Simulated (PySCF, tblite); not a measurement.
# C₆H₁₃GeN: geometry, infrared bands and NMR shifts

Wanted: the infrared bands and NMR shifts of C₆H₁₃GeN (`C=C[C@H](C[CH2][GeH3])N=C`), by calculation.

Programs: tblite 0.8.0 and PySCF 2.14.0, with density-fitted response routines of our own. Each step states its level of theory. These are calculated values for one molecule in the gas phase, unless marked as measured. Atoms count from 0, in the outputs and in this text.

### 1 The molecule as given

21 atoms, charge 0, multiplicity 1; geometry from: force field or distance geometry start.

Bonds of the start (Å): C0–C1 1.32, C1–C2 1.47, C2–C3 1.49, C3–C4 1.53, C4–Ge5 1.93, C2–N6 1.42, N6–C7 1.29, C0–H8 1.10, C0–H9 1.11, C1–H10 1.10, C2–H11 1.13, C3–H12 1.13, C3–H13 1.10, C4–H14 1.11, C4–H15 1.12, Ge5–H16 1.56, Ge5–H17 1.54, Ge5–H18 1.57, C7–H19 1.09, C7–H20 1.07.

### 2 Geometry optimisation with GFN2-xTB

What the job is given:

```
{"job": {"kind": "relax", "xc": "GFN2-xTB", "basis": "xTB"}, "charge": 0, "multiplicity": 1}
C     -2.626900    -0.513100     0.984000
C     -1.570800    -0.840200     0.264100
C     -0.784200     0.177500    -0.457100
C      0.301100    -0.508600    -1.217600
C      1.258700    -1.282200    -0.315300
Ge     2.108800    -0.071600     0.926600
N     -0.378700     1.302400     0.313600
C     -0.020900     2.371600    -0.308000
H     -3.226000    -1.250000     1.542700
H     -2.953000     0.546000     1.030400
H     -1.310600    -1.913000     0.272300
H     -1.493400     0.591500    -1.240100
H     -0.209300    -1.300300    -1.833400
H      0.812600     0.171100    -1.917300
H      0.720100    -2.088300     0.217000
H      2.036700    -1.784400    -0.945000
H      2.703400     1.118700     0.113500
H      1.097100     0.426400     1.969100
H      3.264800    -0.820900     1.677100
H      0.293700     3.220000     0.294600
H     -0.032100     2.464500    -1.372000
```

Started as:

```console
$ OMP_NUM_THREADS=1 python probes_run.py task.json out
```

One launch serves the whole session: the jobs run in the order shown.

What it wrote:

```text
step      E/eV     max force
  0    -659.17555    2.552
  1    -659.39340    2.572
  2    -659.47474    0.838
  3    -659.51710    0.549
  4    -659.57314    0.433
  5    -659.59117    0.364
  6    -659.61622    0.429
  7    -659.63628    0.364
  8    -659.65728    0.340
  9    -659.67347    0.377
 10    -659.68547    0.317
 11    -659.69813    0.340
 12    -659.71091    0.249
 13    -659.72245    0.259
 14    -659.73229    0.243
 15    -659.74138    0.234
 16    -659.74960    0.213
 17    -659.75684    0.202
 18    -659.76337    0.202
 19    -659.76968    0.200
 20    -659.77617    0.207
 21    -659.78264    0.185
 22    -659.78879    0.209
 23    -659.79511    0.187
 24    -659.80205    0.205
 25    -659.80923    0.199
 26    -659.81575    0.159
 27    -659.82126    0.169
 28    -659.82661    0.167
 29    -659.83286    0.242
 30    -659.83829    0.280
 31    -659.84456    0.265
 32    -659.85040    0.190
 33    -659.85727    0.180
 34    -659.86164    0.174
 35    -659.86872    0.198
 36    -659.87314    0.174
 37    -659.87728    0.135
 38    -659.88264    0.213
 39    -659.88831    0.250
 40    -659.89504    0.181
 41    -659.89905    0.117
 42    -659.90131    0.093
 43    -659.90404    0.137
 44    -659.90771    0.156
 45    -659.91129    0.126
 46    -659.91436    0.126
 47    -659.91688    0.118
 48    -659.91918    0.130
 49    -659.92132    0.132
 50    -659.92307    0.176
 51    -659.92449    0.091
 52    -659.92587    0.082
 53    -659.92756    0.090
 54    -659.92953    0.107
 55    -659.93196    0.109
 56    -659.93419    0.115
 57    -659.93597    0.112
 58    -659.93758    0.102
 59    -659.93929    0.085
 60    -659.94096    0.093
 61    -659.94242    0.084
 62    -659.94353    0.072
 63    -659.94434    0.063
 64    -659.94493    0.087
 65    -659.94534    0.070
 66    -659.94569    0.036
 67    -659.94617    0.049
 68    -659.94664    0.063
 69    -659.94734    0.071
 70    -659.94797    0.058
 71    -659.94856    0.075
 72    -659.94920    0.109
 73    -659.95002    0.109
 74    -659.95096    0.081
 75    -659.95181    0.059
 76    -659.95254    0.057
 77    -659.95318    0.065
 78    -659.95379    0.133
 79    -659.95428    0.068
 80    -659.95475    0.076
 81    -659.95519    0.047
 82    -659.95577    0.063
 83    -659.95653    0.080
 84    -659.95731    0.091
 85    -659.95798    0.090
 86    -659.95854    0.055
 87    -659.95913    0.055
 88    -659.95987    0.060
 89    -659.96084    0.119
 90    -659.96181    0.108
 91    -659.96273    0.141
 92    -659.96343    0.085
 93    -659.96430    0.068
 94    -659.96521    0.098
 95    -659.96665    0.135
 96    -659.96793    0.127
 97    -659.96916    0.110
 98    -659.97034    0.116
 99    -659.97164    0.097
100    -659.97192    0.203
101    -659.97408    0.080
102    -659.97495    0.080
103    -659.97613    0.064
104    -659.97681    0.081
105    -659.97842    0.100
106    -659.98027    0.160
107    -659.98213    0.139
108    -659.98416    0.150
109    -659.98598    0.133
110    -659.98867    0.145
111    -659.99001    0.115
112    -659.99245    0.108
113    -659.99373    0.109
114    -659.99473    0.085
115    -659.99513    0.109
116    -659.99609    0.053
117    -659.99686    0.049
118    -659.99775    0.068
119    -659.99829    0.057
120    -659.99883    0.059
121    -659.99955    0.055
122    -660.00030    0.065
123    -660.00127    0.064
124    -660.00221    0.071
125    -660.00291    0.093
126    -660.00333    0.051
127    -660.00369    0.056
128    -660.00401    0.052
129    -660.00431    0.033
130    -660.00458    0.029
131    -660.00476    0.032
132    -660.00493    0.027
133    -660.00508    0.022
134    -660.00522    0.027
135    -660.00535    0.028
136    -660.00548    0.022
137    -660.00562    0.028
138    -660.00576    0.031
139    -660.00590    0.037
140    -660.00606    0.035
141    -660.00622    0.025
142    -660.00634    0.023
143    -660.00643    0.022
144    -660.00650    0.020
145    -660.00658    0.020
146    -660.00666    0.021
147    -660.00674    0.020
148    -660.00680    0.016
149    -660.00685    0.014
150    -660.00687    0.011
151    -660.00689    0.011
152    -660.00692    0.012
153    -660.00694    0.016
154    -660.00698    0.015
155    -660.00700    0.013
156    -660.00703    0.011
157    -660.00705    0.010
158    -660.00706    0.011
159    -660.00708    0.010
```

Along the way: (not every step is listed)

```tsv
step	energy from step 0 (eV)	largest force (eV/Å)
0	0.0000	2.5516
1	-0.2178	2.5715
2	-0.2992	0.8376
3	-0.3415	0.5495
4	-0.3976	0.4330
5	-0.4156	0.3641
6	-0.4407	0.4286
7	-0.4607	0.3641
8	-0.4817	0.3395
22	-0.6132	0.2092
36	-0.6976	0.1741
50	-0.7475	0.1756
64	-0.7694	0.0874
78	-0.7782	0.1330
92	-0.7879	0.0852
106	-0.8047	0.1600
120	-0.8233	0.0588
134	-0.8297	0.0266
148	-0.8312	0.0155
154	-0.8314	0.0150
155	-0.8314	0.0135
156	-0.8315	0.0112
157	-0.8315	0.0103
158	-0.8315	0.0108
159	-0.8315	0.0099
```

Distances of close pairs at the start and the end, largest changes first:

```tsv
bond	before (Å)	after (Å)	change (Å)
Ge5–H16	1.559	1.493	-0.066
Ge5–H18	1.569	1.520	-0.048
C4–Ge5	1.931	1.978	+0.047
Ge5–H17	1.536	1.489	-0.046
C2–C3	1.492	1.536	+0.044
N6–C7	1.287	1.249	-0.038
C0–H9	1.109	1.077	-0.032
C3–H12	1.125	1.094	-0.032
```

The next job starts from the end point, and lists it.

### 3 Harmonic vibrations with GFN2-xTB

What the job is given:

```
{"job": {"kind": "ir", "xc": "GFN2-xTB", "basis": "xTB"}, "charge": 0, "multiplicity": 1}
C     -2.044839    -0.429767     1.187858
C     -1.730682    -0.644505    -0.074764
C     -0.726590     0.138571    -0.876836
C      0.407193    -0.785746    -1.345269
C      1.179586    -1.350239    -0.165283
Ge     1.951672     0.023864     1.030225
N     -0.121245     1.167262    -0.091237
C     -0.421173     2.369864    -0.247169
H     -2.775812    -1.035056     1.696849
H     -1.582021     0.355539     1.761690
H     -2.203178    -1.439772    -0.637753
H     -1.249310     0.553503    -1.760116
H     -0.015986    -1.591443    -1.952170
H      1.082313    -0.203930    -1.978031
H      0.531166    -2.004635     0.418609
H      1.994780    -1.969602    -0.543674
H      2.548509     1.188926     0.311229
H      1.112035     0.483262     2.171251
H      3.142779    -0.644380     1.698040
H      0.070661     3.108532     0.368435
H     -1.158779     2.726693    -0.972354
```

What it wrote:

```text
mode    cm-1     km/mol
  1      49.5      0.64
  2      63.0      0.77
  3      88.8      6.01
  4     114.8     10.32
  5     181.8      0.90
  6     244.6      1.40
  7     253.7      5.81
  8     303.2      0.41
  9     338.0      6.54
 10     388.4     12.78
 11     473.1     12.63
 12     486.9     52.40
 13     541.1     40.58
 14     551.0      6.53
 15     588.7     66.74
 16     677.3     22.41
 17     723.0      2.07
 18     779.9    316.59
 19     799.7    122.32
 20     868.3    166.58
 21     887.4     41.88
 22     908.5      5.65
 23     921.4     42.96
 24     928.7     68.87
 25     985.8     10.99
 26     994.5      5.46
 27    1001.1      7.23
 28    1022.2     18.97
 29    1073.9     12.19
 30    1114.1      2.18
 31    1136.5      4.39
 32    1150.2     17.31
 33    1221.6      9.41
 34    1255.1      2.24
 35    1283.0      6.34
 36    1288.3      3.56
 37    1319.1      3.38
 38    1341.8      2.64
 39    1402.6      0.30
 40    1413.6      0.96
 41    1463.9      0.48
 42    1487.1      0.38
 43    1714.9     11.17
 44    1761.2     47.86
 45    1877.2    452.16
 46    2020.7    316.47
 47    2087.0    449.71
 48    2780.6     92.42
 49    2895.1    105.50
 50    2943.2     60.47
 51    2956.0     19.87
 52    2965.7     86.10
 53    2977.4     38.59
 54    3047.9     38.72
 55    3074.9     18.35
 56    3102.9     13.87
 57    3129.2     43.85
```

Which atoms move in the most intense modes:

```tsv
cm⁻¹	km/mol	atoms
780	316.6	H17 41 %, H16 36 %, H18 14 %
800	122.3	H15 22 %, C4 20 %, H14 12 %, C3 11 %
868	166.6	H16 28 %, H18 26 %, H17 23 %
1877	452.2	H18 94 %
2021	316.5	H16 67 %, H17 28 %
2087	449.7	H17 69 %, H16 29 %
2781	92.4	H11 94 %
2895	105.5	H20 93 %
```

### 4 Nuclear shieldings: PBE0/pcSseg-1

Same as in step 3 but for these lines:

```diff
@@ -1,2 +1,2 @@
-{"job": {"kind": "ir", "xc": "GFN2-xTB", "basis": "xTB"}, "charge": 0, "multiplicity": 1}
+{"job": {"kind": "nmr", "xc": "PBE0", "basis": "pcSseg-1"}, "charge": 0, "multiplicity": 1}
 C     -2.044839    -0.429767     1.187858
```

With the program's defaults for keys left out, this is: GIAO PBE0/pcSseg-1 NMR shielding, non-relativistic, gas phase.

What it wrote:

```text
coarse grid: 75752 points
cycle   1  E = -2367.1956132625  dE =  2.085e-01  |g| = 9.133e-01  |ddm| = 4.111e+00
cycle   2  E = -2367.1535329784  dE =  4.208e-02  |g| = 9.595e-01  |ddm| = 1.085e+00
cycle   3  E = -2367.2673541013  dE = -1.138e-01  |g| = 2.071e-01  |ddm| = 7.436e-01
cycle   4  E = -2367.2753656426  dE = -8.012e-03  |g| = 8.507e-02  |ddm| = 1.955e-01
cycle   5  E = -2367.2767201828  dE = -1.355e-03  |g| = 1.339e-02  |ddm| = 6.836e-02
cycle   6  E = -2367.2767627562  dE = -4.257e-05  |g| = 4.310e-03  |ddm| = 1.500e-02
cycle   7  E = -2367.2767668583  dE = -4.102e-06  |g| = 1.264e-03  |ddm| = 4.486e-03
final grid: 161120 points
cycle   8  E = -2367.2767317583  dE =  5.215e-07  |g| = 2.070e-03  |ddm| = 3.977e-03
cycle   9  E = -2367.2767296261  dE =  2.132e-06  |g| = 3.603e-03  |ddm| = 4.589e-03
cycle  10  E = -2367.2767328066  dE = -3.180e-06  |g| = 1.392e-04  |ddm| = 2.869e-03
cycle  11  E = -2367.2767328103  dE = -3.741e-09  |g| = 2.917e-05  |ddm| = 1.433e-04
cycle  12  E = -2367.2767328104  dE = -1.132e-10  |g| = 1.063e-05  |ddm| = 2.587e-05
converged SCF energy = -2367.2767328104

GIAO shielding tensors (ppm)
atom      isotropic    diamagn.    paramagn.     s11        s22        s33       span
  0 C       63.213     254.561    -191.348    -51.904     67.398    174.145    226.049
  1 C       38.339     257.094    -218.754    -77.378     45.224    147.172    224.550
  2 C      110.454     246.246    -135.792     88.631    111.861    130.872     42.241
  3 C      151.288     248.047     -96.759    144.134    153.304    156.426     12.292
  4 C      177.956     249.768     -71.812    167.112    175.581    191.176     24.064
  5 Ge    1569.655    2752.769   -1183.114   1492.504   1522.153   1694.308    201.804
  6 N     -140.025     332.594    -472.619   -503.480   -169.743    253.148    756.628
  7 C       30.013     253.863    -223.851    -70.111     35.253    124.895    195.006
  8 H       26.098      28.676      -2.578     23.370     25.438     29.485      6.116
  9 H       26.365      32.584      -6.219     22.970     24.862     31.264      8.294
 10 H       25.557      31.788      -6.231     23.247     25.300     28.125      4.878
 11 H       27.720      32.726      -5.006     25.190     25.734     32.235      7.045
 12 H       29.602      31.341      -1.740     25.078     27.290     36.436     11.358
 13 H       29.985      31.775      -1.790     26.172     28.171     35.613      9.441
 14 H       30.262      31.274      -1.011     26.285     28.683     35.818      9.533
 15 H       30.748      29.744       1.004     24.864     28.908     38.473     13.609
 16 H       28.155      29.977      -1.822     21.335     24.553     38.576     17.241
 17 H       27.724      29.996      -2.272     20.899     24.431     37.844     16.945
 18 H       28.038      28.620      -0.582     20.564     22.520     41.029     20.465
 19 H       24.251      31.347      -7.095     22.499     22.770     27.486      4.987
 20 H       24.080      30.287      -6.207     20.714     23.805     27.722      7.007
```

It took 96 s on 1 thread of Arm Neoverse N1, shared host; peak memory 1.1 GiB.

Shifts follow as δ = σ(reference) − σ, with reference shieldings (ppm) from runs at the same level and on the same kind of geometry: ¹H TMS 31.72, ¹³C TMS 186.9, ¹⁵N NH3 267.7, ⁷³Ge GeMe4 1331. The references are single molecules in the gas phase, so shifts against H2O, NH3, PH3, H3PO4 or CFCl3 are not on the usual liquid scales and can be off by tens of ppm. Atoms listed in one row are averaged.

```tsv
atoms	environment	σ (ppm)	δ (ppm)
C7	C=N carbon	30.0	156.9
C1	alkene CH	38.3	148.6
C0	terminal =CH2 carbon	63.2	123.7
C2	allylic sp3 CH bonded to N	110.5	76.5
C3	sp3 CH2	151.3	35.6
C4	sp3 CH2 bonded to Ge	178.0	9.0
H20	hydrogen on a C=N carbon	24.08	7.64
H19	hydrogen on a C=N carbon	24.25	7.47
H10	hydrogen on an alkene CH	25.56	6.16
H8	hydrogen on a terminal =CH2 carbon	26.10	5.62
H9	hydrogen on a terminal =CH2 carbon	26.37	5.35
H11	hydrogen on an allylic sp3 CH bonded to N	27.72	4.00
H16, H17, H18	hydrogen on a germanium bonded to C	27.97	3.74
H12	hydrogen on an sp3 CH2	29.60	2.12
H13	hydrogen on an sp3 CH2	29.99	1.73
H14	hydrogen on an sp3 CH2 bonded to Ge	30.26	1.45
H15	hydrogen on an sp3 CH2 bonded to Ge	30.75	0.97
Ge5	germanium bonded to C, 3 H	1570	-239
N6	imine nitrogen	-140.0	407.8
```

Charges from the same density, by scheme (e):

```tsv
atoms	Mulliken	IAO	Hirshfeld	ESP fit
C0	-0.10	-0.32	-0.10	-0.39
C1	-0.22	-0.14	-0.04	-0.19
C2	-0.04	-0.01	0.02	0.13
C3	-0.15	-0.24	-0.07	-0.12
C4	-0.48	-0.50	-0.15	-0.16
Ge5	0.32	0.49	0.26	0.32
N6	-0.46	-0.22	-0.07	-0.09
C7	0.07	-0.11	0.03	-0.12
```

Mayer bond orders: C0–C1 2.00, C1–C2 0.99, C2–C3 1.01, C3–C4 1.03, C4–Ge5 0.91, C2–N6 0.92, N6–C7 1.97.

### 5 Results

```
                                                              quantity                                                                 value
                             strongest single infrared mode (GFN2-xTB)                                                 1877 cm⁻¹, 452 km/mol
                                          zero-point energy (GFN2-xTB)                                                        105.0 kcal/mol
                                ¹³C shifts against TMS (PBE0/pcSseg-1)                              156.9, 148.6, 123.7, 76.5, 35.6, 9.0 ppm
¹H shifts against TMS (PBE0/pcSseg-1, means over atoms taken as alike)  7.64, 7.47, 6.16, 5.62, 5.35, 4.00, 3.74, 2.12, 1.73, 1.45, 0.97 ppm
                             ⁷³Ge shifts against GeMe4 (PBE0/pcSseg-1)                                                              -239 ppm
                                ¹⁵N shifts against NH3 (PBE0/pcSseg-1)                                                             407.8 ppm
```

In words: Relaxing lowered the energy by 0.832 eV in 159 steps; the close pair that moved most is Ge5–H16, from 1.559 to 1.493 Å. All 57 modes are real, so the xTB geometry is a minimum. The strongest single mode, at 1877 cm⁻¹, moves mainly H18. GFN2-xTB is a fitted tight-binding method: band positions and strengths are rough. Its intensities can rank the bands wrongly. At PBE0/pcSseg-1: Shielding is most anisotropic at N6 (span 757 ppm, paramagnetic term -473 ppm). Spin-orbit coupling is left out, which matters for shieldings and couplings at and beside the heavy atoms.
